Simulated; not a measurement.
**HSE06/6-31G(d) (spherical functions) run of C2HClF2 (SMILES FC(F)=CCl)**

What is the electronic atomisation energy of C2HClF2 at HSE06/6-31G* (spherical functions)? 

Program for the calculation: unnamed code.

## (1) The structure to begin with

C2HClF2 has 6 atoms, charge 0, and is taken as a singlet. As SMILES, `FC(F)=CCl`. The coordinates come from a PBE0-D4/def2-TZVP relaxation.

Bond lengths: F1–C2 1.312 Å, C2–F3 1.305 Å, C2–C4 1.321 Å, C4–Cl5 1.706 Å, C4–H6 1.079 Å. Angles: F1–C2–F3 111.1°, F1–C2–C4 123.1°, F3–C2–C4 125.8°, C2–C4–Cl5 122.3°, C2–C4–H6 120.1°, Cl5–C4–H6 117.5°.

## (2) The energy at HSE06/6-31G(d) (spherical functions)

in.yaml reads:

```yaml
crystal:
  periodic: [false, false, false]
  atoms:
    - {symbol: F, position_ang: [0.901010, -0.810380, 1.342040]}
    - {symbol: C, position_ang: [0.267650, -0.562200, 0.220370]}
    - {symbol: F, position_ang: [0.192510, -1.632620, -0.522730]}
    - {symbol: C, position_ang: [-0.218360, 0.626770, -0.086550]}
    - {symbol: Cl, position_ang: [-1.039010, 0.926430, -1.552100]}
    - {symbol: H, position_ang: [-0.103800, 1.452000, 0.598970]}
basis:
  gaussian: {orbitals: 6-31G_st_-spherical.json}
output: {orbitals: {seedname: orbitals}}
hamiltonian: {xc: hse06}
accuracy: high
```

The basis set 6-31G* is read from a file made from the Basis Set Exchange's data (not shown).

On the command line:

```console
$ dft run in.yaml --threads 1 --pin off --max-ram 3480MiB --events-out events.jsonl --progress --plain --runs-dir runs
```

What it wrote:

```text
Warning: RAYON_NUM_THREADS=1 ignored (pool sized by the plan → 1); use --threads N
Functional definition: HSE06
  name "HSE06"
  parameter a = 0.25
  parameter omega = 0.11/bohr
  exchange = pbe_x - a*pbe_x_sr(omega) + a*exact_x_sr(omega)
  correlation = pbe_c
1683 factors; integrals over basis functions are off by at most 5.4e-9 eV
80 factors; integrals over basis functions are off by at most 1.9e-9 eV
mean field evaluation 1: about -20030.2653 eV, gradient 3.2e1 eV
mean field evaluation 2: about -20028.2195 eV, gradient 4.2e1 eV
mean field evaluation 4: about -20032.3500 eV, gradient 1.9e0 eV
mean field evaluation 8: about -20032.5689 eV, gradient 2.5e-1 eV
mean field evaluation 16: about -20032.5690 eV, gradient 1.0e-4 eV
mean field -20032.56901897 eV, -736.1833328842 hartree, gradient 4.9e-8 eV, S^2 0.000000; 0 other end points of the search recorded, 0 dependent functions left out
reference -20032.56902090 eV, -736.1833329549 hartree; 24, 24 occupied and 52, 52 virtual orbitals, 1683 factors
Total energy: -20032.56902090 eV, -736.1833329549 hartree
```

Run time: 6.6 s. Hardware: 1 thread of Arm Neoverse V1, shared host; peak memory 0.24 GiB.

## (3) The C atom at the same level

run.yaml reads:

```yaml
crystal:
  periodic: [false, false, false]
  atoms:
    - symbol: C
      position_ang: [0.000000, 0.000000, 0.000000]
basis:
  gaussian:
    orbitals: 6-31G_st_-spherical.json
magnetization:
  spin_polarized: true
  initial_magnetization: 2
accuracy: high
hamiltonian:
  xc: hse06
```

The basis set 6-31G* is read from a file made from the Basis Set Exchange's data (not shown).

Run the same way, it converges to -37.79014 Eh (log not shown).

## (4) The Cl atom, same level

run.yaml reads:

```yaml
crystal:
  periodic: [false, false, false]
  atoms:
    - symbol: Cl
      position_ang: [0.000000, 0.000000, 0.000000]
basis:
  gaussian:
    orbitals: 6-31G_st_-spherical.json
magnetization:
  spin_polarized: true
  initial_magnetization: 1
hamiltonian:
  xc: {name: HSE06}
accuracy: high
```

The basis set 6-31G* is read from a file made from the Basis Set Exchange's data (not shown).

Run the same way, it converges to -459.95726 Eh (log not shown).

## (5) The F atom, same level

in.yaml reads:

```yaml
crystal:
  periodic: [false, false, false]
  atoms:
    - {symbol: F, position_ang: [0.000000, 0.000000, 0.000000]}
basis:
  gaussian:
    orbitals: 6-31G_st_-spherical.json
magnetization:
  spin_polarized: true
  initial_magnetization: 1
hamiltonian:
  xc: hse06
accuracy: high
```

The basis set 6-31G* is read from a file made from the Basis Set Exchange's data (not shown).

Run the same way, it converges to -99.61961 Eh (log not shown).

## (6) The H atom at the same level

run.yaml reads:

```yaml
crystal:
  periodic: [false, false, false]
  atoms:
    - {symbol: H, position_ang: [0.000000, 0.000000, 0.000000]}
basis:
  gaussian:
    orbitals: "6-31G*"
magnetization:
  spin_polarized: true
  initial_magnetization: 1
hamiltonian:
  xc: {name: HSE06}
accuracy: high
```

On the command line:

```console
$ dft run run.yaml --threads 1 --pin off --max-ram 3480MiB --events-out events.jsonl --progress --plain --runs-dir runs
```

What it wrote:

```text
Warning: RAYON_NUM_THREADS=1 ignored (pool sized by the plan → 1); use --threads N
[... 6 set-up lines as earlier in the session ...]
3 factors; integrals over basis functions are off by at most 5.4e-10 eV
3 factors; integrals over basis functions are off by at most 1.8e-10 eV
mean field evaluation 1: about -13.5737 eV, gradient 2.9e-1 eV
mean field evaluation 2: about -13.5745 eV, gradient 1.4e-2 eV
mean field evaluation 4: about -13.5739 eV, gradient 1.1e-7 eV
mean field evaluation 8: about -13.5739 eV, gradient 2.0e-9 eV
mean field -13.57385469 eV, -0.4988299592 hartree, gradient 2.0e-9 eV, S^2 0.750000; 0 other end points of the search recorded, 0 dependent functions left out
reference -13.57385630 eV, -0.4988300185 hartree; 1, 0 occupied and 1, 2 virtual orbitals, 3 factors
Total energy: -13.57385630 eV, -0.4988300185 hartree
```

It took 0.18 s on 1 thread of Arm Neoverse V1, shared host.

## (7) Summary of results

At HSE06/6-31G* (spherical functions):

```
                     quantity          value
       molecule: total energy  -736.18333 Eh
        molecule: HOMO energy       -6.79 eV
        molecule: LUMO energy        0.21 eV
      molecule: HOMO–LUMO gap        7.00 eV
         C atom: total energy   -37.79014 Eh
                 C atom: ⟨S²⟩          2.002
        Cl atom: total energy  -459.95726 Eh
                Cl atom: ⟨S²⟩          0.752
         F atom: total energy   -99.61961 Eh
                 F atom: ⟨S²⟩          0.751
         H atom: total energy    -0.49883 Eh
                 H atom: ⟨S²⟩          0.750
electronic atomisation energy      24.701 eV
```

**Reading.** Taking the molecule apart into free atoms costs 24.70 eV (570 kcal/mol), before zero-point energy and without spin-orbit coupling.
